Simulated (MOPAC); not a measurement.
# PM6-D3 (COSMO acetone) run of C2H7BFN (SMILES BC(C)(N)F)

Aim: a structure relaxation of C2H7BFN. 

The calculation is run with MOPAC 23.2.5.

7 further runs of the same task are left out: 2 that didn't finish, 5 set aside as unsound or not needed.

**1. The structure to begin with**

The species is C2H7BFN (12 atoms), meant as a singlet with charge 0. SMILES: `BC(C)(N)F`. The shape is that of a GFN2-xTB optimisation. This is one conformer, not always the lowest. The run starts from this shape.

Bond lengths: B1–C2 1.587 Å, C2–C3 1.537 Å, C2–N4 1.424 Å, C2–F5 1.443 Å, B1–H6 1.164 Å, B1–H7 1.165 Å, C3–H8 1.087 Å, C3–H9 1.089 Å, C3–H10 1.085 Å, N4–H11 1.012 Å, N4–H12 1.015 Å. Some angles: B1–C2–C3 107.0°, B1–C2–N4 115.3°, B1–C2–F5 110.9°, C3–C2–N4 109.3°, C3–C2–F5 105.0°, N4–C2–F5 108.9°, C2–B1–H6 118.0°, C2–B1–H7 119.5°, C2–C3–H8 110.5°, C2–C3–H9 109.1°.

**2. A structure relaxation at PM6-D3 (COSMO acetone)**

Input file calc.py:

```python
from ase.calculators.mopac import MOPAC
from ase.optimize import BFGS
from ase import Atoms

atoms = Atoms(
    ['B', 'C', 'C', 'N', 'F', 'H', 'H', 'H', 'H', 'H', 'H', 'H'],
    positions=[
        [-0.792970, 1.211070, -0.599640],
        [0.140980, -0.038010, -0.308370],
        [0.556820, 0.048150, 1.169150],
        [-0.449000, -1.309540, -0.558020],
        [1.374920, 0.057440, -1.050130],
        [-1.915250, 1.135830, -0.301740],
        [-0.331020, 2.181190, -1.049940],
        [0.984090, 1.023060, 1.387150],
        [1.304140, -0.716800, 1.373680],
        [-0.312840, -0.120980, 1.795310],
        [-0.749520, -1.404600, -1.519690],
        [0.189650, -2.066810, -0.337750],
    ],
)
mopac = MOPAC(label="job", method="PM6-D3", task="1SCF GRADIENTS EPS=20.5 AUX(PRECISION=6) THREADS=1", charge=0)
atoms.calc = mopac
opt = BFGS(atoms, trajectory="opt.traj")
done = opt.run(fmax=0.05, steps=80)
print("converged:", done)
energy = atoms.get_potential_energy()
print("energy / eV: %.6f" % energy)
print("forces (eV/A):")
for sym, f in zip(atoms.get_chemical_symbols(), atoms.get_forces()):
    print(f"{sym:2s} {f[0]:10.5f} {f[1]:10.5f} {f[2]:10.5f}")
print("dipole (e A):", atoms.get_dipole_moment().round(4))
homo, lumo = mopac.get_homo_lumo_levels()
print(f"HOMO {homo:.3f} eV, LUMO {lumo:.3f} eV, gap {lumo - homo:.3f} eV")
print("heat of formation (kcal/mol): %.4f" % (mopac.get_final_heat_of_formation() / 0.0433641153))
print("final positions (A):")
for atom in atoms:
    print(f"{atom.symbol:2s} {atom.x:11.6f} {atom.y:11.6f} {atom.z:11.6f}")
```

Run with:

```bash
$ export ASE_MOPAC_COMMAND="mopac PREFIX.mop > /dev/null 2>&1"
$ python calc.py
```

Standard output:

```text
Step          Energy          fmax
BFGS:    0        -2.120267        1.705307
BFGS:    1        -2.187499        0.511490
BFGS:    2        -2.204817        0.315557
BFGS:    3        -2.219454        0.411135
BFGS:    4        -2.236652        0.310310
BFGS:    5        -2.243599        0.176020
BFGS:    6        -2.246719        0.120487
BFGS:    7        -2.247820        0.112733
BFGS:    8        -2.248876        0.110226
BFGS:    9        -2.249951        0.103279
BFGS:   10        -2.252427        0.087142
BFGS:   11        -2.253162        0.084610
BFGS:   12        -2.253892        0.084242
BFGS:   13        -2.254675        0.081118
BFGS:   14        -2.255236        0.085271
BFGS:   15        -2.256173        0.057284
BFGS:   16        -2.257147        0.046604
converged: True
energy / eV: -2.257147
forces (eV/A):
B     0.01148   -0.01130    0.00504
C     0.02564   -0.00535   -0.03373
C    -0.01771    0.01745   -0.02334
N    -0.04064    0.00133    0.02277
F     0.01607    0.00100    0.02381
H    -0.00078   -0.00335    0.01798
H    -0.00781    0.01892    0.01532
H     0.00375   -0.00851   -0.00455
H    -0.02352    0.02305   -0.01525
H     0.00763   -0.00160    0.01715
H     0.02431   -0.03085   -0.01716
H     0.00160   -0.00082   -0.00805
dipole (e A): [-0.0787 -0.0283  0.1659]
HOMO -10.414 eV, LUMO -0.458 eV, gap 9.956 eV
heat of formation (kcal/mol): -52.0510
final positions (A):
B    -0.784000    1.206069   -0.585802
C     0.152540   -0.050558   -0.295996
C     0.564274    0.070563    1.163439
N    -0.461298   -1.342925   -0.603398
F     1.304497    0.084977   -1.081464
H    -1.923035    1.124253   -0.283084
H    -0.296097    2.181738   -1.040636
H     0.992451    1.054582    1.406314
H     1.319684   -0.677519    1.452471
H    -0.296914   -0.087109    1.831381
H    -0.714999   -1.429201   -1.589596
H     0.142897   -2.134869   -0.373618
```

The calculator wrote job.mop:

```
PM6-D3 1SCF GRADIENTS EPS=20.5 AUX(PRECISION=6) THREADS=1 DISP RELSCF=0.0001 
Title: ASE calculation

 B  -0.7839999453012629 1 1.206068694883793 1 -0.5858024636313799 1
 C  0.1525395176557423 1 -0.05055752140684765 1 -0.2959960331868215 1
 C  0.5642737981632931 1 0.07056319159019711 1 1.1634387389758332 1
 N  -0.461298015186837 1 -1.342925382813308 1 -0.6033981111164634 1
 F  1.3044971375338819 1 0.08497739512607222 1 -1.0814644539214135 1
 H  -1.9230351696792405 1 1.124252783033109 1 -0.28308416793913777 1
 H  -0.2960968718388436 1 2.1817375727282946 1 -1.0406357114605123 1
 H  0.9924514397139085 1 1.0545819746846823 1 1.406314181753272 1
 H  1.3196841237393029 1 -0.6775191547988964 1 1.452471276584751 1
 H  -0.2969137958495906 1 -0.08710915995841403 1 1.8313807741993604 1
 H  -0.714998857637502 1 -1.4292009934949885 1 -1.5895961858731265 1
 H  0.14289663262552288 1 -2.134869396558126 1 -0.3736178773746658 1
```

It took 1.9 s on 1 thread of Arm Neoverse N1, shared host.

The path in brief:

```tsv
step	energy from the first frame kept (eV)	largest force (eV/Å)
0	0.0000	1.7053
1	-0.0672	0.5115
2	-0.0845	0.3156
3	-0.0992	0.4111
4	-0.1164	0.3103
5	-0.1233	0.1760
6	-0.1265	0.1205
7	-0.1276	0.1127
8	-0.1286	0.1102
9	-0.1297	0.1033
10	-0.1322	0.0871
11	-0.1329	0.0846
12	-0.1336	0.0842
13	-0.1344	0.0811
14	-0.1350	0.0853
15	-0.1359	0.0573
16	-0.1369	0.0466
```

After the run. Bond lengths: B1–C2 1.594 Å, C2–C3 1.521 Å, C2–N4 1.463 Å, C2–F5 1.401 Å, B1–H6 1.181 Å, B1–H7 1.182 Å, C3–H8 1.100 Å, C3–H9 1.102 Å, C3–H10 1.101 Å, N4–H11 1.022 Å, N4–H12 1.022 Å. Some angles: B1–C2–C3 105.7°, B1–C2–N4 114.3°, B1–C2–F5 107.8°, C3–C2–N4 112.7°, C3–C2–F5 107.9°, N4–C2–F5 108.2°, C2–B1–H6 117.7°, C2–B1–H7 118.6°, C2–C3–H8 112.8°, C2–C3–H9 112.5°.

**3. Outcome**

Level: PM6-D3 (COSMO acetone).

```
               quantity           value
total energy at the end    -38.44618 Eh
          dipole moment          0.89 D
            HOMO energy       -10.41 eV
            LUMO energy        -0.46 eV
          HOMO–LUMO gap         9.96 eV
      dispersion energy    -9.68 kJ/mol
      heat of formation  -52.1 kcal/mol
```

What this shows: At the final geometry: Bond lengths: B1–C2 1.594 Å, C2–C3 1.521 Å, C2–N4 1.463 Å, C2–F5 1.401 Å, B1–H6 1.181 Å, B1–H7 1.182 Å, C3–H8 1.100 Å, C3–H9 1.102 Å, C3–H10 1.101 Å, N4–H11 1.022 Å, N4–H12 1.022 Å. Some angles: B1–C2–C3 105.7°, B1–C2–N4 114.3°, B1–C2–F5 107.8°, C3–C2–N4 112.7°, C3–C2–F5 107.9°, N4–C2–F5 108.2°, C2–B1–H6 117.7°, C2–B1–H7 118.6°, C2–C3–H8 112.8°, C2–C3–H9 112.5°. The optimisation took 16 steps and changed the energy by -0.137 eV.
